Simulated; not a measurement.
# TiSe under changes of volume

One of the cells (17.058 Å³/atom); the others are scaled copies at fixed shape and fractional positions:

```
Se Ti
1.0
     3.55900    0.00000    0.00000
    -1.77950    3.08218    0.00000
     0.00000    0.00000    6.22000
Se Ti
2 2
Direct
  0.66667 0.33333 0.75000
  0.33333 0.66667 0.25000
  0.00000 0.00000 0.50000
  0.00000 0.00000 0.00000
```

```yaml
Program: an electronic-structure code
Functional: PBEsol
Potentials_or_basis: built-in PAW
Cutoff: "420 eV (not typed: the program's choice for these potentials)"
k_mesh: 9 × 9 × 5
Occupations: fermi-dirac, width 0.05 eV
Spin: no spin polarisation
```

```tsv
volume (Å³/atom)	energy over the lowest point (meV/atom)	pressure (GPa)
16.034	21.29	7.9
16.375	8.01	4.7
16.716	1.13	1.9
17.058	0.00	-0.6
17.399	4.01	-2.9
17.740	12.63	-5.0
18.081	?	?
```

What does the run at 18.081 Å³/atom give?

Energy over the lowest point 25.37 meV/atom; pressure -6.8 GPa.

Worked out: A Birch-Murnaghan fit of order 3 (a polynomial in V^(-2/3)) to the other rows has its minimum at 16.96 Å³/atom with B0 = V·E''(V) = 124 GPa and B' = 4.5 at fixed shape and positions, which overstates the stiffness. It gives 25.38 meV/atom at 18.081 Å³/atom, against the run's 25.37, and -dE/dV = -6.9 GPa, against -6.8.

Energies are extrapolated to zero smearing.

Caveats: the PAW data sets come from PBE, with cores solved anew for the run's functional, which leaves a small shift of forces and pressure.

Timing: 7 timed runs behind this (PBEsol single point; inputs of 4 atoms) took 4.1 to 4.7 s of wall time each (median 4.4 s), on one thread of Intel Xeon at 2.3 GHz. Launch command: `dft run input.yaml --threads 1 --pin off --max-ram 3584MiB --backend cpu --events-out ev --progress --plain --runs-dir out`. The hosts were shared, so the times are rough. The program was a development build.
